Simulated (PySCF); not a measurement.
# C₇H₁₂O: a tour of settings, part 2 of 3

PySCF 2.14.0. Atoms count from 0. The steps go on from the part before.

### 4 Spin-spin couplings: KT3/MINI

The job: settings as JSON, then the geometry in Å.

```
{"job": {"kind": "j", "xc": "KT3", "basis": "MINI", "grid": 4}, "charge": 0, "multiplicity": 1}
C      2.555628    -0.386413     0.392335
O      1.534581    -0.933617    -0.408362
C      0.288409    -0.334190    -0.249340
C     -0.465455    -0.489752     1.085116
C     -1.763913     0.252647     0.705004
C     -1.415090     0.638527    -0.734686
C     -0.811829    -0.668303    -1.270320
C      0.024069     1.153870    -0.583887
H      2.379109    -0.574164     1.457036
H      2.651910     0.692935     0.231297
H      3.476257    -0.882255     0.089959
H      0.057983    -0.015316     1.914331
H     -0.628068    -1.538645     1.328709
H     -2.641980    -0.390294     0.753292
H     -1.940699     1.127103     1.330898
H     -2.161480     1.193324    -1.295251
H     -0.460132    -0.600929    -2.295287
H     -1.371159    -1.587903    -1.119114
H      0.473713     1.458938    -1.525051
H      0.212997     1.895114     0.190287
```

Level: KT3/MINI indirect spin-spin coupling, non-relativistic, gas phase.

Output:

```text
coarse grid: 16128 points
cycle   1  E = -351.7370185509  dE =  1.296e+00  |g| = 4.202e-01  |ddm| = 6.606e+00
cycle   2  E = -351.6838525851  dE =  5.317e-02  |g| = 6.147e-01  |ddm| = 1.742e+00
cycle   3  E = -351.7949106854  dE = -1.111e-01  |g| = 6.125e-02  |ddm| = 1.038e+00
cycle   4  E = -351.7960482078  dE = -1.138e-03  |g| = 1.705e-02  |ddm| = 1.376e-01
cycle   5  E = -351.7961386507  dE = -9.044e-05  |g| = 3.149e-03  |ddm| = 3.303e-02
cycle   6  E = -351.7961419631  dE = -3.312e-06  |g| = 6.611e-04  |ddm| = 7.080e-03
final grid: 417016 points
cycle   7  E = -351.7742663048  dE = -3.881e-05  |g| = 9.220e-03  |ddm| = 4.112e-02
cycle   8  E = -351.7742455733  dE =  2.073e-05  |g| = 1.241e-02  |ddm| = 3.558e-02
cycle   9  E = -351.7742927236  dE = -4.715e-05  |g| = 1.071e-03  |ddm| = 2.095e-02
cycle  10  E = -351.7742931254  dE = -4.018e-07  |g| = 7.843e-05  |ddm| = 2.188e-03
cycle  11  E = -351.7742931274  dE = -1.961e-09  |g| = 3.010e-05  |ddm| = 1.895e-04
cycle  12  E = -351.7742931277  dE = -2.983e-10  |g| = 1.315e-06  |ddm| = 5.554e-05
converged SCF energy = -351.7742931277

Indirect spin-spin couplings (Hz)
  i      j    bonds     total        FC       PSO       DSO        SD
  0 C    1 O    1     25.522    24.492     1.180    -0.150         -
  0 C    2 C    2     -2.081    -1.980    -0.119     0.018         -
  0 C    3 C    3      0.362     0.372    -0.024     0.013         -
  0 C    6 C    3      2.338     2.414     0.006    -0.082         -
  0 C    7 C    3      0.945     0.959    -0.029     0.016         -
  0 C    8 H    1     70.328    69.557    -0.268     1.039         -
  0 C    9 H    1     69.985    69.208    -0.273     1.050         -
  0 C   10 H    1     74.512    73.682    -0.146     0.975         -
  0 C   11 H    4      0.182     0.012    -0.050     0.220         -
  0 C   12 H    4     -0.170    -0.055    -0.007    -0.108         -
  0 C   13 H    5     -0.218     0.008     0.054    -0.280         -
  0 C   14 H    5     -0.177    -0.038     0.030    -0.168         -
  0 C   15 H    5     -0.201     0.054     0.059    -0.314         -
  0 C   16 H    4     -0.582    -0.320     0.007    -0.270         -
  0 C   17 H    4     -0.488    -0.185     0.028    -0.331         -
  1 O    2 C    1     29.386    26.339     3.264    -0.217         -
  1 O    3 C    2      0.366     0.110     0.271    -0.015         -
  1 O    4 C    3      0.676     0.559     0.080     0.037         -
  1 O    5 C    3     -0.996    -1.141     0.109     0.036         -
  1 O    6 C    2     -6.860    -6.772    -0.068    -0.020         -
  1 O    7 C    2     -0.201    -0.237     0.045    -0.009         -
  1 O    8 H    2     -1.957    -1.481    -0.521     0.045         -
  1 O    9 H    2     -2.069    -1.645    -0.464     0.040         -
  1 O   10 H    2     -9.419    -8.591    -0.829     0.001         -
  1 O   11 H    3      0.042    -0.077     0.115     0.005         -
  1 O   12 H    3      0.202     0.192     0.043    -0.033         -
  1 O   13 H    4      0.226     0.069    -0.002     0.159         -
  1 O   14 H    4      0.309     0.101     0.037     0.171         -
  1 O   15 H    4     -0.530    -0.755     0.022     0.203         -
  1 O   16 H    3      0.511     0.724    -0.146    -0.067         -
  1 O   17 H    3      0.347     0.459    -0.149     0.037         -
  1 O   18 H    3      0.057     0.072     0.021    -0.036         -
  1 O   19 H    3      0.204     0.057     0.060     0.087         -
  2 C    3 C    1     18.323    19.034    -1.053     0.343         -
  2 C    4 C    2      0.526     0.542    -0.103     0.086         -
  2 C    5 C    2     -1.437    -1.653     0.057     0.159         -
  2 C    6 C    1     18.861    18.992    -0.466     0.335         -
  2 C    7 C    1     15.185    15.326    -0.477     0.336         -
  2 C    8 H    3      0.231     0.226    -0.112     0.116         -
  2 C    9 H    3      0.832     0.731    -0.104     0.205         -
  2 C   10 H    3      5.475     5.898     0.017    -0.440         -
  2 C   11 H    2     -2.914    -3.060    -0.054     0.200         -
  2 C   12 H    2     -3.196    -3.344    -0.057     0.206         -
  2 C   13 H    3      0.639     0.800     0.035    -0.196         -
  2 C   14 H    3      0.571     0.734     0.032    -0.194         -
  2 C   15 H    3      7.757     8.102     0.069    -0.414         -
  2 C   16 H    2     -3.006    -3.207     0.052     0.150         -
  2 C   17 H    2     -3.005    -3.087    -0.002     0.085         -
  2 C   18 H    2     -2.607    -2.804     0.043     0.155         -
  2 C   19 H    2     -2.594    -2.660    -0.023     0.089         -
  3 C    4 C    1     18.215    18.414    -0.456     0.258         -
  3 C    5 C    2     -0.735    -0.671    -0.119     0.055         -
  3 C    6 C    2      0.708     0.757    -0.106     0.057         -
  3 C    7 C    2      1.211     1.256    -0.104     0.058         -
  3 C    8 H    4      0.808     0.522    -0.023     0.309         -
  3 C   10 H    4     -0.416    -0.186     0.043    -0.272         -
  3 C   11 H    1     73.745    72.526    -0.038     1.257         -
  3 C   12 H    1     74.036    72.848    -0.050     1.238         -
  3 C   13 H    2     -2.839    -2.769    -0.044    -0.026         -
  3 C   14 H    2     -2.891    -2.822    -0.047    -0.022         -
  3 C   15 H    3      1.782     2.169     0.066    -0.453         -
  3 C   16 H    3      3.048     3.436     0.046    -0.434         -
  3 C   17 H    3      1.247     1.166    -0.086     0.167         -
  3 C   18 H    3      2.962     3.343     0.048    -0.430         -
  3 C   19 H    3      1.019     0.933    -0.085     0.171         -
  4 C    5 C    1     17.123    17.734    -0.885     0.274         -
  4 C    6 C    2     -0.860    -0.773    -0.137     0.051         -
  4 C    7 C    2     -0.890    -0.806    -0.135     0.052         -
  4 C    9 H    5     -0.156    -0.020     0.020    -0.155         -
  4 C   10 H    5     -0.240     0.008     0.048    -0.297         -
  4 C   11 H    2     -2.898    -2.823    -0.057    -0.018         -
  4 C   12 H    2     -2.852    -2.768    -0.049    -0.036         -
  4 C   13 H    1     74.012    72.920    -0.060     1.152         -
  4 C   14 H    1     73.827    72.732    -0.059     1.154         -
  4 C   15 H    2     -1.290    -1.115    -0.062    -0.113         -
  4 C   16 H    3      3.849     4.242     0.049    -0.442         -
  4 C   17 H    3      1.467     1.406    -0.081     0.142         -
  4 C   18 H    3      3.826     4.217     0.046    -0.437         -
  4 C   19 H    3      1.479     1.410    -0.082     0.151         -
  5 C    6 C    1     16.187    16.332    -0.423     0.278         -
  5 C    7 C    1     16.316    16.491    -0.454     0.279         -
  5 C    8 H    5     -0.212    -0.004     0.032    -0.240         -
  5 C    9 H    5     -0.188    -0.023    -0.002    -0.163         -
  5 C   10 H    5     -0.221     0.057     0.042    -0.320         -
  5 C   11 H    3      0.624     0.907    -0.007    -0.276         -
  5 C   12 H    3      0.608     0.894    -0.004    -0.283         -
  5 C   13 H    2     -2.953    -2.917    -0.055     0.018         -
  5 C   14 H    2     -2.932    -2.897    -0.054     0.019         -
  5 C   15 H    1     83.727    82.498    -0.083     1.312         -
  5 C   16 H    2     -2.359    -2.372     0.027    -0.013         -
  5 C   17 H    2     -2.561    -2.473    -0.019    -0.068         -
  5 C   18 H    2     -2.415    -2.433     0.019    -0.001         -
  5 C   19 H    2     -2.598    -2.512    -0.036    -0.051         -
  6 C    7 C    2     -2.776    -2.771    -0.086     0.082         -
  6 C    8 H    4     -0.474    -0.227     0.035    -0.282         -
  6 C    9 H    4     -0.464    -0.257     0.028    -0.234         -
  6 C   10 H    4     -0.505    -0.248     0.035    -0.291         -
  6 C   11 H    3      3.265     3.655     0.040    -0.430         -
  6 C   12 H    3      0.891     0.872    -0.061     0.080         -
  6 C   13 H    3      0.979     0.969    -0.052     0.062         -
  6 C   14 H    3      3.492     3.892     0.038    -0.438         -
  6 C   15 H    2     -1.805    -1.665     0.012    -0.152         -
  6 C   16 H    1     75.513    74.445    -0.176     1.244         -
  6 C   17 H    1     74.977    73.898    -0.174     1.254         -
  6 C   18 H    3      1.599     1.599    -0.091     0.091         -
  6 C   19 H    3      6.876     7.384    -0.021    -0.486         -
  7 C    9 H    4      0.742     0.396    -0.029     0.375         -
  7 C   10 H    4     -0.371    -0.168     0.043    -0.247         -
  7 C   11 H    3      0.763     0.736    -0.062     0.089         -
  7 C   12 H    3      3.447     3.835     0.043    -0.430         -
  7 C   13 H    3      3.451     3.849     0.038    -0.435         -
  7 C   14 H    3      1.066     1.047    -0.049     0.069         -
  7 C   15 H    2     -1.930    -1.791     0.008    -0.148         -
  7 C   16 H    3      1.586     1.586    -0.091     0.091         -
  7 C   17 H    3      7.131     7.641    -0.020    -0.490         -
  7 C   18 H    1     75.839    74.754    -0.177     1.262         -
  7 C   19 H    1     74.340    73.231    -0.168     1.277         -
  8 H    9 H    2     -7.530    -6.350     0.454    -1.634         -
  8 H   10 H    2     -9.227    -7.884     0.526    -1.869         -
  8 H   11 H    5      1.246    -0.606    -0.515     2.368         -
  8 H   12 H    5      0.373    -0.030    -0.163     0.566         -
  8 H   13 H    6     -0.585    -0.001     0.190    -0.774         -
  8 H   14 H    6     -0.184     0.045     0.080    -0.309         -
  8 H   15 H    6     -0.924    -0.023     0.271    -1.172         -
  8 H   16 H    5     -1.038     0.013     0.249    -1.300         -
  8 H   17 H    5     -0.721     0.016     0.168    -0.904         -
  8 H   18 H    5     -0.839    -0.016     0.198    -1.021         -
  9 H   10 H    2     -9.397    -8.047     0.516    -1.866         -
  9 H   11 H    5      0.420     0.006    -0.173     0.586         -
  9 H   12 H    5     -0.888     0.004     0.231    -1.123         -
  9 H   13 H    6     -0.828    -0.002     0.263    -1.088         -
  9 H   14 H    6     -0.253     0.001     0.084    -0.339         -
  9 H   15 H    6     -0.650     0.017     0.209    -0.876         -
  9 H   16 H    5     -0.480     0.028     0.091    -0.599         -
  9 H   17 H    5     -1.051     0.005     0.276    -1.332         -
  9 H   18 H    5      0.757    -0.095    -0.271     1.123         -
  9 H   19 H    5      1.052    -0.221    -0.374     1.647         -
 10 H   11 H    5     -0.788    -0.061     0.153    -0.880         -
 10 H   12 H    5     -0.726     0.036     0.144    -0.906         -
 10 H   13 H    6     -0.882    -0.008     0.236    -1.110         -
 10 H   14 H    6     -0.779     0.028     0.216    -1.023         -
 10 H   15 H    6     -0.808     0.124     0.244    -1.176         -
 10 H   16 H    5     -0.644     0.041     0.090    -0.774         -
 10 H   17 H    5     -0.895    -0.002     0.163    -1.056         -
 10 H   18 H    5     -0.521     0.054     0.094    -0.670         -
 10 H   19 H    5     -0.791    -0.004     0.166    -0.954         -
 11 H   12 H    2     -9.688    -8.813     0.453    -1.329         -
 11 H   13 H    3      1.274     2.661     0.342    -1.729         -
 11 H   14 H    3      4.761     4.324    -0.265     0.702         -
 11 H   15 H    4     -1.393    -0.018     0.395    -1.770         -
 11 H   16 H    4     -0.491     1.034     0.454    -1.979         -
 11 H   17 H    4     -1.522    -0.251     0.340    -1.611         -
 11 H   18 H    4     -1.342    -0.198     0.290    -1.434         -
 11 H   19 H    4      0.812    -0.245    -0.415     1.472         -
 12 H   13 H    3      4.670     4.291    -0.245     0.624         -
 12 H   14 H    3      1.249     2.663     0.352    -1.766         -
 12 H   15 H    4     -1.402    -0.017     0.404    -1.789         -
 12 H   16 H    4     -1.343    -0.207     0.303    -1.439         -
 12 H   17 H    4      0.778    -0.282    -0.392     1.452         -
 12 H   18 H    4     -0.523     0.995     0.462    -1.979         -
 12 H   19 H    4     -1.534    -0.260     0.343    -1.617         -
 13 H   14 H    2    -10.159    -9.064     0.492    -1.588         -
 13 H   15 H    3      0.331     0.725     0.042    -0.436         -
 13 H   16 H    4     -1.362    -0.215     0.303    -1.450         -
 13 H   17 H    4      0.693    -0.279    -0.376     1.347         -
 13 H   18 H    4     -0.493     0.977     0.450    -1.920         -
 13 H   19 H    4     -1.578    -0.298     0.346    -1.626         -
 14 H   15 H    3      0.321     0.719     0.042    -0.441         -
 14 H   16 H    4     -0.470     1.009     0.454    -1.934         -
 14 H   17 H    4     -1.597    -0.302     0.354    -1.649         -
 14 H   18 H    4     -1.351    -0.213     0.293    -1.431         -
 14 H   19 H    4      0.730    -0.276    -0.393     1.399         -
 15 H   16 H    3      1.070     1.425     0.020    -0.376         -
 15 H   17 H    3     -0.798     0.153     0.202    -1.153         -
 15 H   18 H    3      1.126     1.454     0.007    -0.335         -
 15 H   19 H    3     -0.764     0.156     0.183    -1.103         -
 16 H   17 H    2     -8.908    -7.822     0.471    -1.557         -
 16 H   18 H    4      0.691    -0.436    -0.452     1.579         -
 16 H   19 H    4     -1.669    -0.176     0.361    -1.855         -
 17 H   18 H    4     -1.680    -0.189     0.372    -1.863         -
 17 H   19 H    4      2.594     4.269     0.471    -2.146         -
 18 H   19 H    2     -8.640    -7.598     0.453    -1.496         -
```

It took 27 s on 1 thread of Arm Neoverse N1, shared host; peak memory 0.49 GiB.

This basis has no tight s functions, so the Fermi-contact terms are rough.

A choice of the couplings up to four bonds, sorted by the number of bonds, with means over like pairs; isotopes 13C, 1H, 17O:

```
   pair  bonds  J (Hz)  Fermi contact (Hz)  dihedral (°)
 C5–H15      1    83.7                82.5             –
 C6–H16      1    75.7                74.6             –
 C6–H17      1    74.7                73.6             –
 C4–H13      1    73.9                72.8             –
 C3–H11      1    73.9                72.7             –
  C0–H8      1    71.6                70.8             –
  O1–C2      1    29.4                26.3             –
  C0–O1      1    25.5                24.5             –
  C2–C3      1    18.3                19.0             –
H13–H14      2   -10.2                -9.1             –
H11–H12      2    -9.7                -8.8             –
H16–H17      2    -8.8                -7.7             –
  H8–H9      2    -8.7                -7.4             –
  O1–H8      2    -4.5                -3.9             –
  O1–C6      2    -3.5                -3.5             –
 C2–H11      2    -3.1                -3.2             –
 C5–H13      2    -2.9                -2.9             –
 C4–H11      2    -2.9                -2.8             –
 C2–H15      3     7.8                 8.1             –
 C6–H19      3     7.0                 7.5             –
H11–H14      3     4.7                 4.3             0
 C4–H16      3     3.8                 4.2          -178
 C6–H14      3     3.5                 3.9           164
 C6–H11      3     3.4                 3.7          -163
 C3–H16      3     3.0                 3.4           179
  C2–H8      3     2.2                 2.3             –
 C3–H15      3     1.8                 2.2           180
H17–H19      4     2.6                 4.3             –
H16–H19      4    -1.7                -0.2             –
H13–H19      4    -1.6                -0.3             –
H11–H17      4    -1.5                -0.3             –
H11–H15      4    -1.4                 0.0             –
H13–H16      4    -1.4                -0.2             –
H11–H18      4    -1.3                -0.2             –
```

The spin-dipole term was not solved, so all couplings lack that part.

The response was solved for the nuclei of C, H alone, so couplings that need other nuclei can be missing.

Quadrupole couplings from the field gradients of the same density:

```
atom  isotope  eQq/h (MHz)     η
  O1      17O        -16.3  0.90
```

Shifts (PBE0/pcSseg-1, unscaled) and these couplings together give the proton spectrum at 400 MHz below.

1H NMR δ 3.43 (s, 3H), 2.07 (quint, J = 1.2 Hz, 1H), 1.69 (m, 2H), 1.55 (m, 2H), 1.40 (d of quint, J = 8.8, 1.4 Hz, 2H), 1.31 (dq, J = 8.8, 1.6 Hz, 2H). The letters are first-order; like nuclei with unlike couplings give more lines.

(Part 2 of 3 ends here.)
